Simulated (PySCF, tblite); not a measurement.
# C₄H₁₁GeNS: geometry, infrared bands and NMR shifts

Wanted: the infrared bands and NMR shifts of C₄H₁₁GeNS (`C[NH][GeH2][CH2]C(C)=S`), by calculation.

The runs use tblite 0.8.0 and PySCF 2.14.0, with density-fitted response routines of our own; the level of theory stands in each step. All values are computed, except where a source is named. Atoms are numbered from 0 throughout.

### Step 1. The molecule as given

18 atoms, charge 0, multiplicity 1; geometry from: force field or distance geometry start.

Bonds of the start (Å): C0–N1 1.45, N1–Ge2 1.87, Ge2–C3 1.92, C3–C4 1.49, C4–C5 1.49, C4–S6 1.44, C0–H7 1.11, C0–H8 1.10, C0–H9 1.11, N1–H10 1.05, Ge2–H11 1.54, Ge2–H12 1.56, C3–H13 1.11, C3–H14 1.11, C5–H15 1.12, C5–H16 1.10, C5–H17 1.11.

### Step 2. Optimising the geometry with GFN2-xTB

What the job is given:

```
{"job": {"kind": "relax", "xc": "GFN2-xTB", "basis": "xTB"}, "charge": 0, "multiplicity": 1}
C     -3.277400    -0.078500     0.499400
N     -2.001800    -0.607400     0.938200
Ge    -0.707400    -0.381300    -0.398600
C      0.782200     0.685800     0.175000
C      2.023000    -0.110900    -0.069900
C      3.359900     0.446400     0.269700
S      1.869600    -1.406700    -0.676300
H     -4.121800    -0.765300     0.707600
H     -3.524400     0.882300     0.967500
H     -3.259300     0.105200    -0.598600
H     -2.176600    -1.645700     1.002000
H     -0.215500    -1.742600    -0.911600
H     -1.436400     0.328200    -1.581800
H      0.833400     1.585500    -0.481300
H      0.775300     0.950500     1.248000
H      3.970100    -0.366700     0.738900
H      3.888700     0.846400    -0.612400
H      3.209500     1.281100     0.978400
```

Command:

```
OMP_NUM_THREADS=1 python probes_run.py task.json out
```

This one command runs all jobs of the session in turn.

What it wrote:

```text
step      E/eV     max force
  0    -602.56249   13.659
  1    -603.29223    6.808
  2    -603.83867    3.830
  3    -604.14004    2.937
  4    -604.25413    1.187
  5    -604.35808    0.612
  6    -604.42518    0.731
  7    -604.45406    0.625
  8    -604.48956    0.401
  9    -604.52358    0.551
 10    -604.56494    0.765
 11    -604.60439    0.750
 12    -604.63398    0.437
 13    -604.65549    0.471
 14    -604.67243    0.431
 15    -604.68520    0.282
 16    -604.69477    0.240
 17    -604.70213    0.247
 18    -604.70870    0.231
 19    -604.71569    0.204
 20    -604.72308    0.198
 21    -604.73023    0.222
 22    -604.73697    0.249
 23    -604.74388    0.193
 24    -604.75131    0.201
 25    -604.75880    0.216
 26    -604.76509    0.357
 27    -604.77180    0.229
 28    -604.77897    0.250
 29    -604.78803    0.200
 30    -604.79531    0.250
 31    -604.80284    0.224
 32    -604.80902    0.209
 33    -604.81525    0.201
 34    -604.82166    0.265
 35    -604.82810    0.246
 36    -604.82967    0.485
 37    -604.83566    0.231
 38    -604.83824    0.141
 39    -604.84146    0.088
 40    -604.84306    0.107
 41    -604.84458    0.105
 42    -604.84575    0.088
 43    -604.84733    0.095
 44    -604.84939    0.131
 45    -604.85163    0.158
 46    -604.85373    0.166
 47    -604.85606    0.152
 48    -604.85891    0.132
 49    -604.86199    0.104
 50    -604.86445    0.100
 51    -604.86606    0.100
 52    -604.86768    0.096
 53    -604.87049    0.135
 54    -604.87489    0.173
 55    -604.87985    0.151
 56    -604.88393    0.164
 57    -604.88750    0.153
 58    -604.88963    0.298
 59    -604.89501    0.237
 60    -604.90019    0.178
 61    -604.90746    0.127
 62    -604.90940    0.139
 63    -604.91363    0.182
 64    -604.91693    0.159
 65    -604.92032    0.137
 66    -604.92285    0.149
 67    -604.92519    0.139
 68    -604.92660    0.144
 69    -604.92800    0.110
 70    -604.92890    0.068
 71    -604.92974    0.086
 72    -604.93082    0.097
 73    -604.93218    0.103
 74    -604.93315    0.076
 75    -604.93382    0.067
 76    -604.93443    0.066
 77    -604.93507    0.064
 78    -604.93567    0.058
 79    -604.93614    0.052
 80    -604.93654    0.076
 81    -604.93700    0.069
 82    -604.93770    0.080
 83    -604.93850    0.069
 84    -604.93925    0.054
 85    -604.93990    0.063
 86    -604.94069    0.072
 87    -604.94181    0.080
 88    -604.94356    0.094
 89    -604.94614    0.126
 90    -604.94945    0.160
 91    -604.95229    0.133
 92    -604.95385    0.122
 93    -604.95564    0.115
 94    -604.95750    0.129
 95    -604.95946    0.155
 96    -604.96230    0.196
 97    -604.96457    0.165
 98    -604.96608    0.200
 99    -604.96809    0.084
100    -604.96959    0.078
101    -604.97148    0.129
102    -604.97383    0.166
103    -604.97721    0.137
104    -604.98019    0.120
105    -604.98265    0.116
106    -604.98358    0.172
107    -604.98617    0.126
108    -604.98859    0.113
109    -604.99186    0.087
110    -604.99238    0.114
111    -604.99308    0.073
112    -604.99368    0.067
113    -604.99457    0.078
114    -604.99575    0.065
115    -604.99693    0.111
116    -604.99834    0.086
117    -604.99938    0.110
118    -605.00071    0.080
119    -605.00251    0.086
120    -605.00369    0.077
121    -605.00434    0.075
122    -605.00507    0.079
123    -605.00581    0.096
124    -605.00688    0.087
125    -605.00817    0.120
126    -605.01027    0.112
127    -605.01270    0.114
128    -605.01579    0.125
129    -605.01516    0.263
130    -605.01688    0.268
131    -605.02111    0.095
132    -605.02249    0.082
133    -605.02444    0.164
134    -605.02607    0.108
135    -605.02760    0.073
136    -605.02938    0.093
137    -605.03108    0.118
138    -605.03279    0.103
139    -605.03481    0.143
140    -605.03730    0.122
141    -605.03998    0.194
142    -605.03799    0.246
143    -605.04427    0.120
144    -605.04556    0.092
145    -605.04701    0.070
146    -605.04930    0.112
147    -605.05055    0.111
148    -605.05163    0.139
149    -605.05329    0.072
150    -605.05407    0.066
151    -605.05471    0.072
152    -605.05539    0.074
153    -605.05621    0.074
154    -605.05692    0.091
155    -605.05751    0.091
156    -605.05825    0.081
157    -605.05930    0.073
158    -605.06147    0.086
159    -605.06292    0.112
160    -605.06508    0.123
161    -605.06626    0.198
162    -605.06943    0.154
163    -605.07236    0.164
164    -605.07703    0.167
165    -605.07900    0.168
166    -605.08173    0.100
167    -605.08394    0.160
168    -605.08572    0.123
169    -605.08762    0.073
170    -605.08942    0.136
171    -605.09059    0.126
172    -605.09174    0.093
173    -605.09378    0.085
174    -605.09444    0.093
175    -605.09537    0.076
176    -605.09626    0.062
177    -605.09681    0.060
178    -605.09744    0.060
179    -605.09797    0.066
180    -605.09878    0.068
181    -605.09946    0.065
182    -605.09995    0.056
183    -605.10032    0.046
184    -605.10070    0.037
185    -605.10121    0.048
186    -605.10176    0.050
187    -605.10219    0.045
188    -605.10249    0.040
189    -605.10278    0.040
190    -605.10308    0.039
191    -605.10339    0.062
192    -605.10370    0.053
193    -605.10401    0.044
194    -605.10424    0.027
195    -605.10443    0.032
196    -605.10462    0.037
197    -605.10482    0.039
198    -605.10504    0.049
199    -605.10532    0.057
200    -605.10575    0.060
201    -605.10635    0.084
202    -605.10689    0.067
203    -605.10721    0.039
204    -605.10745    0.035
205    -605.10760    0.030
206    -605.10781    0.024
207    -605.10795    0.023
208    -605.10804    0.023
209    -605.10810    0.024
210    -605.10817    0.029
211    -605.10828    0.037
212    -605.10843    0.042
213    -605.10860    0.032
214    -605.10874    0.026
215    -605.10882    0.019
216    -605.10888    0.017
217    -605.10894    0.020
218    -605.10901    0.020
219    -605.10909    0.028
220    -605.10917    0.029
221    -605.10926    0.020
222    -605.10933    0.020
223    -605.10941    0.022
224    -605.10954    0.023
225    -605.10972    0.026
226    -605.10994    0.029
227    -605.11020    0.046
228    -605.11047    0.044
229    -605.11076    0.037
230    -605.11102    0.030
231    -605.11121    0.042
232    -605.11138    0.035
233    -605.11162    0.041
234    -605.11195    0.032
235    -605.11229    0.039
236    -605.11219    0.081
237    -605.11275    0.043
238    -605.11290    0.050
239    -605.11325    0.039
240    -605.11359    0.058
241    -605.11379    0.047
242    -605.11401    0.038
243    -605.11428    0.027
244    -605.11447    0.054
245    -605.11464    0.045
246    -605.11483    0.032
247    -605.11499    0.031
248    -605.11508    0.030
249    -605.11518    0.031
250    -605.11533    0.029
251    -605.11544    0.030
252    -605.11561    0.030
253    -605.11567    0.027
254    -605.11579    0.030
255    -605.11588    0.036
256    -605.11599    0.027
257    -605.11609    0.026
258    -605.11615    0.024
259    -605.11621    0.023
260    -605.11627    0.021
261    -605.11632    0.021
262    -605.11637    0.023
263    -605.11640    0.018
264    -605.11643    0.013
265    -605.11645    0.010
266    -605.11646    0.013
267    -605.11648    0.012
268    -605.11649    0.010
```

Relaxation path: (not every step is listed)

```csv
step,energy from step 0 (eV),largest force (eV/Å)
0,0.0000,13.6588
1,-0.7297,6.8076
2,-1.2762,3.8300
3,-1.5775,2.9374
4,-1.6916,1.1871
5,-1.7956,0.6119
6,-1.8627,0.7311
7,-1.8916,0.6245
8,-1.9271,0.4007
33,-2.2528,0.2008
58,-2.3271,0.2982
83,-2.3760,0.0687
108,-2.4261,0.1132
133,-2.4620,0.1638
158,-2.4990,0.0855
183,-2.5378,0.0463
208,-2.5455,0.0233
233,-2.5491,0.0411
258,-2.5537,0.0238
263,-2.5539,0.0177
264,-2.5539,0.0128
265,-2.5540,0.0104
266,-2.5540,0.0126
267,-2.5540,0.0117
268,-2.5540,0.0100
```

Close pairs (by a distance rule), those that changed most:

```csv
bond,before (Å),after (Å),change (Å)
C4–S6,1.439,1.630,+0.191
Ge2–C3,1.920,2.003,+0.083
N1–Ge2,1.874,1.818,-0.057
Ge2–H12,1.560,1.508,-0.053
N1–H10,1.055,1.012,-0.043
C5–H15,1.120,1.087,-0.033
C3–C4,1.495,1.469,-0.026
C0–H9,1.113,1.089,-0.024
```

The next job starts from the end point, and lists it.

### Step 3. Vibrational analysis with GFN2-xTB

What the job is given:

```
{"job": {"kind": "ir", "xc": "GFN2-xTB", "basis": "xTB"}, "charge": 0, "multiplicity": 1}
C     -3.323823     0.174296     0.136062
N     -1.996960     0.054117     0.717390
Ge    -0.553856    -0.470250    -0.255964
C      1.007649    -0.192897     0.967622
C      2.248392    -0.423671     0.216523
C      2.889449     0.761364    -0.417422
S      2.862020    -1.922459     0.033577
H     -3.844099    -0.783873     0.038302
H     -3.933564     0.839500     0.749706
H     -3.226405     0.611378    -0.856603
H     -2.052916    -0.335450     1.649319
H     -0.546299    -1.889262    -0.788578
H     -0.525589     0.467749    -1.435795
H      0.948609     0.820568     1.366116
H      0.904853    -0.912605     1.779966
H      3.707377     0.460099    -1.066540
H      2.148139     1.319030    -0.992921
H      3.278266     1.428683     0.353305
```

What it wrote:

```text
mode    cm-1     km/mol
  1      18.5      1.83
  2      45.5      3.74
  3      70.5      1.59
  4      78.5      0.42
  5     112.0      0.49
  6     133.8      0.21
  7     175.6      3.58
  8     253.6      5.79
  9     351.5      2.98
 10     361.3     11.89
 11     419.0     33.44
 12     429.3     21.00
 13     502.4    106.38
 14     561.4     42.93
 15     579.4     96.00
 16     618.8    137.65
 17     699.8    151.70
 18     771.3     16.34
 19     788.5     34.80
 20     832.1    151.18
 21     976.3     15.36
 22     984.8     36.48
 23    1039.0     31.23
 24    1050.1     72.14
 25    1095.5     55.03
 26    1113.7     80.37
 27    1123.9    107.94
 28    1234.8    109.09
 29    1286.5    126.38
 30    1323.7     30.57
 31    1378.8     24.65
 32    1420.2      4.05
 33    1424.2      3.76
 34    1453.3      5.15
 35    1463.2      1.21
 36    1486.9      5.39
 37    1498.8      3.21
 38    1871.0    262.55
 39    1960.1    391.47
 40    2916.2     64.89
 41    2960.6     17.52
 42    2972.0     14.89
 43    2974.6     15.62
 44    2977.7     58.15
 45    2991.0      9.52
 46    3009.1     27.79
 47    3051.6     12.52
 48    3392.5      6.63
```

Which atoms move in the most intense modes:

```csv
cm⁻¹,km/mol,atoms
619,137.7,"H10 29 %, N1 21 %, H11 18 %, Ge2 11 %"
700,151.7,"H12 50 %, H11 20 %, H10 11 %, N1 10 %"
832,151.2,"H12 54 %, H11 44 %"
1124,107.9,"H14 41 %, H13 29 %, C3 17 %"
1235,109.1,"C4 60 %, H14 13 %"
1286,126.4,"C4 62 %, H13 12 %"
1871,262.6,H11 93 %
1960,391.5,H12 92 %
```

### Step 4. Shielding tensors: PBE0/pcSseg-1

Same as in step 3 but for these lines:

```diff
@@ -1,2 +1,2 @@
-{"job": {"kind": "ir", "xc": "GFN2-xTB", "basis": "xTB"}, "charge": 0, "multiplicity": 1}
+{"job": {"kind": "nmr", "xc": "PBE0", "basis": "pcSseg-1"}, "charge": 0, "multiplicity": 1}
 C     -3.323823     0.174296     0.136062
```

Method: GIAO PBE0/pcSseg-1 NMR shielding, non-relativistic, gas phase.

What it wrote:

```text
coarse grid: 66768 points
cycle   1  E = -2687.9470647110  dE = -2.808e-02  |g| = 9.735e-01  |ddm| = 3.903e+00
cycle   2  E = -2687.8541924552  dE =  9.287e-02  |g| = 1.145e+00  |ddm| = 1.490e+00
cycle   3  E = -2688.0375037398  dE = -1.833e-01  |g| = 2.445e-01  |ddm| = 1.096e+00
cycle   4  E = -2688.0510247985  dE = -1.352e-02  |g| = 9.572e-02  |ddm| = 3.464e-01
cycle   5  E = -2688.0531615148  dE = -2.137e-03  |g| = 2.353e-02  |ddm| = 1.234e-01
cycle   6  E = -2688.0532952791  dE = -1.338e-04  |g| = 5.405e-03  |ddm| = 2.737e-02
cycle   7  E = -2688.0533008256  dE = -5.547e-06  |g| = 1.360e-03  |ddm| = 5.906e-03
final grid: 139704 points
cycle   8  E = -2688.0533331473  dE = -2.367e-08  |g| = 1.512e-03  |ddm| = 3.442e-03
cycle   9  E = -2688.0533327998  dE =  3.475e-07  |g| = 2.008e-03  |ddm| = 3.148e-03
cycle  10  E = -2688.0533335816  dE = -7.818e-07  |g| = 3.746e-04  |ddm| = 1.955e-03
cycle  11  E = -2688.0533336183  dE = -3.677e-08  |g| = 6.886e-05  |ddm| = 4.570e-04
cycle  12  E = -2688.0533336194  dE = -1.077e-09  |g| = 1.256e-05  |ddm| = 8.235e-05
cycle  13  E = -2688.0533336195  dE = -3.183e-11  |g| = 4.211e-06  |ddm| = 1.389e-05
converged SCF energy = -2688.0533336195

GIAO shielding tensors (ppm)
atom      isotropic    diamagn.    paramagn.     s11        s22        s33       span
  0 C      151.042     240.855     -89.813    126.479    139.427    187.221     60.742
  1 N      249.952     326.120     -76.168    212.711    253.224    283.922     71.211
  2 Ge    1349.973    2758.677   -1408.703   1233.603   1345.987   1470.330    236.726
  3 C      135.939     254.359    -118.420     91.198    134.970    181.649     90.451
  4 C      -80.115     259.956    -340.071   -249.905   -139.960    149.520    399.426
  5 C      143.376     247.439    -104.064    118.483    128.846    182.798     64.315
  6 S     -408.548    1057.006   -1465.554  -1441.239   -339.871    555.468   1996.707
  7 H       28.812      26.948       1.864     23.264     26.575     36.598     13.334
  8 H       28.633      26.800       1.833     23.315     26.189     36.396     13.081
  9 H       29.181      28.637       0.544     24.732     27.325     35.488     10.756
 10 H       32.102      35.162      -3.060     21.595     32.379     42.332     20.738
 11 H       26.734      30.728      -3.994     20.033     22.541     37.628     17.595
 12 H       27.156      31.555      -4.400     21.091     23.030     37.345     16.254
 13 H       28.098      33.876      -5.779     24.577     28.643     31.072      6.495
 14 H       28.013      32.888      -4.875     24.521     27.665     31.853      7.332
 15 H       28.694      28.895      -0.201     25.046     28.504     32.534      7.487
 16 H       28.468      30.388      -1.920     24.613     29.628     31.163      6.551
 17 H       28.775      27.724       1.050     25.451     27.867     33.006      7.555
```

Run time: 78 s. Hardware: 1 thread of Arm Neoverse N1, shared host; peak memory 1 GiB.

The references, computed at this level on geometries of the same kind, shield at (ppm): ¹H TMS 31.72, ¹³C TMS 186.9, ¹⁵N NH3 267.7, ³³S CS2 504, ⁷³Ge GeMe4 1331. Their shielding less the atom's gives the shift. The references are single molecules in the gas phase, so shifts against H2O, NH3, PH3, H3PO4 or CFCl3 are not on the usual liquid scales and can be off by tens of ppm. Atoms listed in one row are averaged.

```csv
atoms,environment,σ (ppm),δ (ppm)
C4,thiocarbonyl carbon,-80.1,267.0
C3,sp3 CH2 bonded to Ge,135.9,51.0
C5,methyl carbon,143.4,43.5
C0,methyl carbon bonded to N,151.0,35.9
"H11, H12","hydrogen on a germanium bonded to C, N",26.94,4.77
"H13, H14",hydrogen on an sp3 CH2 bonded to Ge,28.06,3.66
"H15, H16, H17",hydrogen on a methyl carbon,28.65,3.07
"H7, H8, H9",hydrogen on a methyl carbon bonded to N,28.88,2.84
H10,"hydrogen on a nitrogen bonded to C, Ge",32.10,-0.38
N1,"nitrogen bonded to C, Ge, H",250.0,17.8
Ge2,"germanium bonded to C, N, 2 H",1350,-19
S6,thione sulfur,-409,912
```

The run also stored atomic charges by several schemes (e):

```csv
atoms,Mulliken,IAO,Hirshfeld,ESP fit
C0,-0.09,-0.30,-0.07,-0.13
N1,-0.75,-0.64,-0.25,-0.67
Ge2,0.62,0.78,0.39,0.51
C3,-0.36,-0.51,-0.15,-0.68
C4,-0.39,-0.01,0.05,0.34
C5,-0.14,-0.43,-0.12,-0.38
S6,-0.08,-0.14,-0.16,-0.29
```

Mayer bond orders: C0–N1 0.97, N1–Ge2 0.90, Ge2–C3 0.88, C3–C4 1.02, C4–C5 1.00, C4–S6 1.86.

### Step 5. What came out

| quantity | value |
| --- | --- |
| strongest single infrared mode (GFN2-xTB) | 1960 cm⁻¹, 391 km/mol |
| zero-point energy (GFN2-xTB) | 86.1 kcal/mol |
| ¹³C shifts against TMS (PBE0/pcSseg-1) | 267.0, 51.0, 43.5, 35.9 ppm |
| ¹H shifts against TMS (PBE0/pcSseg-1, means over atoms taken as alike) | 4.77, 3.66, 3.07, 2.84, -0.38 ppm |
| ¹⁵N shifts against NH3 (PBE0/pcSseg-1) | 17.8 ppm |
| ⁷³Ge shifts against GeMe4 (PBE0/pcSseg-1) | -19 ppm |
| ³³S shifts against CS2 (PBE0/pcSseg-1) | 912 ppm |

What this shows: Relaxing lowered the energy by 2.554 eV in 268 steps; the close pair that moved most is C4–S6, from 1.439 to 1.630 Å. All 48 modes are real, so the xTB geometry is a minimum. The strongest single mode, at 1960 cm⁻¹, moves mainly H12. Unscaled tight-binding wavenumbers are off by several per cent, some by more. Its intensities can rank the bands wrongly. The most deshielded carbon is C4 (thiocarbonyl carbon), at 267.0 ppm: low-lying n→π* states of the double bond to the heteroatom give a large paramagnetic term (-340 ppm). At PBE0/pcSseg-1: The largest span, 1997 ppm, is at S6, where the paramagnetic term is -1466 ppm. Spin-orbit coupling is left out, which matters for shieldings and couplings at and beside the heavy atoms.
